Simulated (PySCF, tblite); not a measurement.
# C₃H₁₀AlAs: geometry, infrared bands and NMR shifts

Aim: predict the infrared bands and NMR shifts of C₃H₁₀AlAs (`[CH3][AlH][As](C)C`).

Programs: tblite 0.8.0 and PySCF 2.14.0, with density-fitted response routines of our own. Each step states its level of theory. These are calculated values for one molecule in the gas phase, unless marked as measured. Atoms count from 0, in the outputs and in this text.

## (1) Starting geometry

15 atoms, charge 0, multiplicity 1; geometry from: force field or distance geometry start.

Bonds of the start (Å): C0–Al1 2.01, Al1–As2 2.35, As2–C3 1.92, As2–C4 1.89, C0–H5 1.12, C0–H6 1.11, C0–H7 1.11, Al1–H8 1.63, C3–H9 1.13, C3–H10 1.09, C3–H11 1.10, C4–H12 1.11, C4–H13 1.11, C4–H14 1.11.

## (2) Optimising the geometry with GFN2-xTB

The job: settings as JSON, then the geometry in Å.

```
{"job": {"kind": "relax", "xc": "GFN2-xTB", "basis": "xTB"}, "charge": 0, "multiplicity": 1}
C      2.900000     0.022700    -0.608600
Al     1.487300     0.029900     0.821200
As    -0.804800     0.056200     0.312600
C     -1.717600     1.725000     0.081200
C     -1.730600    -1.563300    -0.016200
H      2.433100     0.069100    -1.626000
H      3.591700     0.882600    -0.497800
H      3.515100    -0.901800    -0.558200
H      1.961000    -0.750400     2.168200
H     -2.545500     1.811800     0.844800
H     -1.100000     2.617100     0.172200
H     -2.199200     1.768400    -0.910400
H     -1.257400    -2.130000    -0.850400
H     -2.808800    -1.435900    -0.257800
H     -1.728800    -2.193400     0.903200
```

Command:

```sh
$ OMP_NUM_THREADS=1 python probes_run.py task.json out
```

The driver reads the jobs from task.json and runs them one after another.

The program printed:

```text
step      E/eV     max force
  0    -404.15794    2.694
  1    -404.39293    1.299
  2    -404.49287    1.092
  3    -404.54181    0.747
  4    -404.58156    0.525
  5    -404.60344    0.523
  6    -404.63363    0.640
  7    -404.66900    0.947
  8    -404.73326    1.398
  9    -404.80014    1.319
 10    -404.91335    0.966
 11    -405.05858    0.817
 12    -405.13332    0.928
 13    -405.20441    0.670
 14    -405.23488    0.596
 15    -405.27613    0.621
 16    -405.32106    0.669
 17    -405.36734    0.698
 18    -405.40541    0.542
 19    -405.43636    0.454
 20    -405.46031    0.276
 21    -405.47365    0.281
 22    -405.48450    0.237
 23    -405.49414    0.268
 24    -405.50398    0.284
 25    -405.51515    0.298
 26    -405.52782    0.388
 27    -405.54188    0.355
 28    -405.55539    0.332
 29    -405.56530    0.291
 30    -405.57151    0.159
 31    -405.57565    0.172
 32    -405.57887    0.145
 33    -405.58242    0.164
 34    -405.58699    0.142
 35    -405.59111    0.139
 36    -405.59446    0.137
 37    -405.59734    0.128
 38    -405.60003    0.107
 39    -405.60250    0.109
 40    -405.60476    0.135
 41    -405.60731    0.149
 42    -405.61082    0.174
 43    -405.61598    0.191
 44    -405.62226    0.216
 45    -405.62869    0.179
 46    -405.63444    0.188
 47    -405.63950    0.245
 48    -405.64425    0.203
 49    -405.65054    0.191
 50    -405.65731    0.199
 51    -405.66548    0.236
 52    -405.67559    0.358
 53    -405.69098    0.366
 54    -405.67963    0.692
 55    -405.71047    0.253
 56    -405.71598    0.230
 57    -405.72296    0.159
 58    -405.72497    0.127
 59    -405.72725    0.083
 60    -405.72828    0.064
 61    -405.72895    0.076
 62    -405.73007    0.089
 63    -405.73166    0.096
 64    -405.73324    0.088
 65    -405.73456    0.080
 66    -405.73550    0.093
 67    -405.73666    0.127
 68    -405.73787    0.096
 69    -405.73963    0.059
 70    -405.74017    0.066
 71    -405.74146    0.073
 72    -405.74264    0.083
 73    -405.74428    0.076
 74    -405.74554    0.105
 75    -405.74637    0.079
 76    -405.74719    0.084
 77    -405.74856    0.085
 78    -405.75053    0.090
 79    -405.75315    0.123
 80    -405.75645    0.132
 81    -405.75949    0.153
 82    -405.76160    0.136
 83    -405.76433    0.114
 84    -405.76276    0.284
 85    -405.76678    0.070
 86    -405.76738    0.041
 87    -405.76801    0.055
 88    -405.76827    0.048
 89    -405.76947    0.055
 90    -405.77005    0.068
 91    -405.77077    0.072
 92    -405.77147    0.069
 93    -405.77252    0.080
 94    -405.77373    0.065
 95    -405.77476    0.051
 96    -405.77525    0.090
 97    -405.77552    0.042
 98    -405.77586    0.037
 99    -405.77617    0.035
100    -405.77648    0.028
101    -405.77662    0.027
102    -405.77678    0.023
103    -405.77694    0.021
104    -405.77709    0.026
105    -405.77719    0.025
106    -405.77726    0.015
107    -405.77732    0.016
108    -405.77740    0.025
109    -405.77751    0.033
110    -405.77764    0.034
111    -405.77779    0.030
112    -405.77793    0.038
113    -405.77809    0.033
114    -405.77825    0.036
115    -405.77840    0.030
116    -405.77854    0.024
117    -405.77866    0.021
118    -405.77875    0.024
119    -405.77884    0.025
120    -405.77894    0.028
121    -405.77906    0.038
122    -405.77919    0.037
123    -405.77933    0.026
124    -405.77946    0.025
125    -405.77958    0.032
126    -405.77974    0.053
127    -405.78001    0.073
128    -405.78046    0.082
129    -405.78102    0.069
130    -405.78149    0.041
131    -405.78178    0.034
132    -405.78193    0.028
133    -405.78205    0.030
134    -405.78214    0.018
135    -405.78221    0.016
136    -405.78224    0.015
137    -405.78227    0.013
138    -405.78230    0.010
139    -405.78232    0.011
140    -405.78235    0.015
141    -405.78239    0.018
142    -405.78243    0.014
143    -405.78246    0.013
144    -405.78248    0.011
145    -405.78250    0.014
146    -405.78254    0.017
147    -405.78261    0.024
148    -405.78271    0.034
149    -405.78285    0.039
150    -405.78302    0.036
151    -405.78321    0.031
152    -405.78337    0.021
153    -405.78345    0.011
154    -405.78347    0.018
155    -405.78348    0.009
```

Step by step: (not every step is listed)

| step | energy from step 0 (eV) | largest force (eV/Å) |
| --- | --- | --- |
| 0 | 0.0000 | 2.6942 |
| 1 | -0.2350 | 1.2987 |
| 2 | -0.3349 | 1.0922 |
| 3 | -0.3839 | 0.7468 |
| 4 | -0.4236 | 0.5252 |
| 5 | -0.4455 | 0.5226 |
| 6 | -0.4757 | 0.6400 |
| 7 | -0.5111 | 0.9469 |
| 8 | -0.5753 | 1.3977 |
| 22 | -1.3266 | 0.2375 |
| 36 | -1.4365 | 0.1371 |
| 50 | -1.4994 | 0.1993 |
| 64 | -1.5753 | 0.0882 |
| 78 | -1.5926 | 0.0896 |
| 92 | -1.6135 | 0.0690 |
| 106 | -1.6193 | 0.0152 |
| 120 | -1.6210 | 0.0277 |
| 134 | -1.6242 | 0.0179 |
| 148 | -1.6248 | 0.0335 |
| 150 | -1.6251 | 0.0357 |
| 151 | -1.6253 | 0.0309 |
| 152 | -1.6254 | 0.0214 |
| 153 | -1.6255 | 0.0114 |
| 154 | -1.6255 | 0.0179 |
| 155 | -1.6255 | 0.0089 |

Distances of close pairs at the start and the end, largest changes first:

| bond | before (Å) | after (Å) | change (Å) |
| --- | --- | --- | --- |
| As2–C4 | 1.894 | 2.001 | +0.106 |
| Al1–As2 | 2.348 | 2.452 | +0.104 |
| As2–C3 | 1.916 | 1.999 | +0.083 |
| Al1–H8 | 1.627 | 1.563 | -0.064 |
| C3–H9 | 1.130 | 1.090 | -0.039 |
| C4–H14 | 1.115 | 1.089 | -0.025 |
| C4–H12 | 1.114 | 1.091 | -0.023 |
| C0–H5 | 1.120 | 1.098 | -0.023 |

The final coordinates are the input of the step that follows.

## (3) Infrared spectrum with GFN2-xTB

The job: settings as JSON, then the geometry in Å.

```
{"job": {"kind": "ir", "xc": "GFN2-xTB", "basis": "xTB"}, "charge": 0, "multiplicity": 1}
C      2.152142    -0.043646    -0.692416
Al     1.224998    -0.163986     1.068654
As    -1.197368     0.003876     1.410464
C     -1.259730     1.534095     0.125722
C     -1.549985    -1.392293     0.021708
H      1.553930    -0.215775    -1.596345
H      2.640033     0.930339    -0.829150
H      2.964122    -0.782028    -0.714238
H      2.202944    -0.371863     2.269971
H     -2.269069     1.636491    -0.273571
H     -1.000194     2.465365     0.628107
H     -0.576054     1.387296    -0.712392
H     -0.871936    -1.302351    -0.827821
H     -2.570865    -1.287417    -0.346988
H     -1.447382    -2.390114     0.446381
```

The program printed:

```text
mode    cm-1     km/mol
  1      -5.3      0.66
  2      71.4      0.51
  3      99.7      1.30
  4     103.2      1.76
  5     162.9      0.93
  6     177.1      0.10
  7     183.7      0.25
  8     216.4      0.43
  9     298.7      1.41
 10     316.0     32.88
 11     434.0     42.87
 12     512.0     33.52
 13     540.4     41.51
 14     543.8    114.09
 15     601.4    149.51
 16     645.5    415.46
 17     757.2      4.08
 18     799.9      0.09
 19     822.7     20.22
 20     847.5     70.76
 21    1300.0      2.30
 22    1307.3      2.85
 23    1314.7      7.19
 24    1451.7      1.08
 25    1454.8      0.63
 26    1460.4      1.50
 27    1463.8      1.69
 28    1465.7      3.31
 29    1472.6      0.75
 30    1686.6    583.69
 31    2894.9     27.68
 32    2897.7     46.93
 33    2912.3      4.48
 34    2946.8     15.74
 35    2956.8     26.45
 36    2971.3      4.08
 37    2975.6     65.34
 38    2989.2     40.66
 39    2992.5     18.95
```

Hardware: 1 thread of Arm Neoverse N1, shared host.

Which atoms move in the most intense modes:

| cm⁻¹ | km/mol | atoms |
| --- | --- | --- |
| 434 | 42.9 | H8 36 %, H7 22 %, H5 22 % |
| 544 | 114.1 | C3 39 %, C4 22 %, As2 14 % |
| 601 | 149.5 | H8 31 %, C0 30 %, H5 23 %, Al1 10 % |
| 646 | 415.5 | Al1 36 %, C0 26 %, H8 24 % |
| 848 | 70.8 | H10 23 %, H14 23 %, C3 10 %, C4 10 % |
| 1687 | 583.7 | H8 96 % |
| 2898 | 46.9 | H5 56 %, H7 32 % |
| 2976 | 65.3 | H9 62 %, H13 27 % |

## (4) Chemical shifts: PBE0/pcSseg-1

The job, as its differences from that of step 3:

```diff
@@ -1,2 +1,2 @@
-{"job": {"kind": "ir", "xc": "GFN2-xTB", "basis": "xTB"}, "charge": 0, "multiplicity": 1}
+{"job": {"kind": "nmr", "xc": "PBE0", "basis": "pcSseg-1"}, "charge": 0, "multiplicity": 1}
 C      2.152142    -0.043646    -0.692416
```

Level: GIAO PBE0/pcSseg-1 NMR shielding, non-relativistic, gas phase.

The program printed:

```text
coarse grid: 53944 points
cycle   1  E = -2597.7738314295  dE = -8.606e-01  |g| = 8.066e-01  |ddm| = 3.417e+00
cycle   2  E = -2597.7477002100  dE =  2.613e-02  |g| = 7.265e-01  |ddm| = 8.697e-01
cycle   3  E = -2597.8414263507  dE = -9.373e-02  |g| = 1.421e-01  |ddm| = 6.297e-01
cycle   4  E = -2597.8469548209  dE = -5.528e-03  |g| = 2.657e-02  |ddm| = 1.907e-01
cycle   5  E = -2597.8471682535  dE = -2.134e-04  |g| = 6.460e-03  |ddm| = 3.971e-02
cycle   6  E = -2597.8471785696  dE = -1.032e-05  |g| = 1.526e-03  |ddm| = 6.756e-03
cycle   7  E = -2597.8471790451  dE = -4.755e-07  |g| = 3.432e-04  |ddm| = 1.560e-03
final grid: 112312 points
cycle   8  E = -2597.8472443801  dE = -6.057e-08  |g| = 4.125e-04  |ddm| = 1.852e-03
cycle   9  E = -2597.8472443526  dE =  2.752e-08  |g| = 5.216e-04  |ddm| = 1.128e-03
cycle  10  E = -2597.8472444358  dE = -8.323e-08  |g| = 3.620e-05  |ddm| = 5.679e-04
cycle  11  E = -2597.8472444362  dE = -3.993e-10  |g| = 6.381e-06  |ddm| = 4.775e-05
converged SCF energy = -2597.8472444362

GIAO shielding tensors (ppm)
atom      isotropic    diamagn.    paramagn.     s11        s22        s33       span
  0 C      191.666     251.590     -59.923    174.246    194.446    206.307     32.061
  1 Al     231.055     795.636    -564.581    140.170    216.898    336.097    195.926
  2 As    1722.925    2876.980   -1154.055   1554.850   1696.856   1917.068    362.218
  3 C      181.761     249.655     -67.894    165.994    186.788    192.501     26.507
  4 C      182.072     249.186     -67.115    165.188    187.468    193.559     28.371
  5 H       31.013      31.507      -0.495     26.135     30.509     36.394     10.259
  6 H       31.668      29.479       2.188     26.992     28.964     39.047     12.055
  7 H       31.376      28.860       2.516     27.507     27.648     38.972     11.465
  8 H       25.445      28.751      -3.306     22.647     23.522     30.166      7.519
  9 H       30.542      30.012       0.530     25.194     27.471     38.960     13.766
 10 H       31.051      30.140       0.911     25.860     27.138     40.155     14.295
 11 H       30.264      32.414      -2.150     23.652     29.702     37.440     13.788
 12 H       30.340      32.146      -1.806     23.701     29.691     37.628     13.928
 13 H       30.547      29.787       0.761     25.267     27.427     38.948     13.681
 14 H       31.023      29.865       1.158     25.638     27.221     40.212     14.574
```

Run time: 32 s. Hardware: 1 thread of Arm Neoverse N1, shared host; peak memory 0.72 GiB.

The references, computed at this level on geometries of the same kind, shield at (ppm): ¹H TMS 31.72, ¹³C TMS 186.9, ²⁷Al AlH4- 490.0, ⁷⁵As AsH3 1989. Their shielding less the atom's gives the shift. The references are single molecules in the gas phase. Shifts against hydride references such as AlH4− lie on their own scale. Atoms listed in one row are averaged.

| atoms | environment | σ (ppm) | δ (ppm) |
| --- | --- | --- | --- |
| C3, C4 | methyl carbon bonded to As | 181.9 | 5.0 |
| C0 | methyl carbon bonded to Al | 191.7 | -4.7 |
| H8 | hydrogen on an aluminium bonded to C, As | 25.45 | 6.27 |
| H9, H10, H11, H12, H13, H14 | hydrogen on a methyl carbon bonded to As | 30.63 | 1.09 |
| H5, H6, H7 | hydrogen on a methyl carbon bonded to Al | 31.35 | 0.36 |
| Al1 | aluminium bonded to C, As, H | 231.1 | 258.9 |
| As2 | arsenic bonded to 2 C, Al | 1723 | 266 |

Charges from the same density, by scheme (e):

| atoms | Mulliken | IAO | Hirshfeld | ESP fit |
| --- | --- | --- | --- | --- |
| C0 | -0.73 | -0.79 | -0.28 | -0.64 |
| Al1 | 0.86 | 0.71 | 0.47 | 0.96 |
| As2 | -0.28 | 0.14 | 0.04 | -0.47 |
| C3, C4 | -0.44 | -0.59 | -0.18 | 0.12 |

Mayer bond orders: C0–Al1 0.86, Al1–As2 0.83, As2–C3 1.01, As2–C4 1.01.

## (5) Results

```
                                 quantity                  value
strongest single infrared mode (GFN2-xTB)  1687 cm⁻¹, 584 km/mol
             zero-point energy (GFN2-xTB)          70.1 kcal/mol
   ¹³C shifts against TMS (PBE0/pcSseg-1)          5.0, -4.7 ppm
    ¹H shifts against TMS (PBE0/pcSseg-1)   6.27, 1.09, 0.36 ppm
²⁷Al shifts against AlH4- (PBE0/pcSseg-1)              258.9 ppm
 ⁷⁵As shifts against AsH3 (PBE0/pcSseg-1)                266 ppm
```

Relaxing lowered the energy by 1.626 eV in 155 steps; the bonded pair that moved most is As2–C4, from 1.894 to 2.001 Å. The lowest mode is slightly imaginary (5i cm⁻¹), a soft motion within the noise of the Hessian, so the minimum is not strictly shown. The strongest single mode, at 1687 cm⁻¹, moves mainly H8. Unscaled tight-binding wavenumbers are off by several per cent, some by more. Its intensities can rank the bands wrongly. At PBE0/pcSseg-1: The largest span, 362 ppm, is at As2, where the paramagnetic term is -1154 ppm. Spin-orbit coupling is left out, which matters for shieldings and couplings at and beside the heavy atoms.
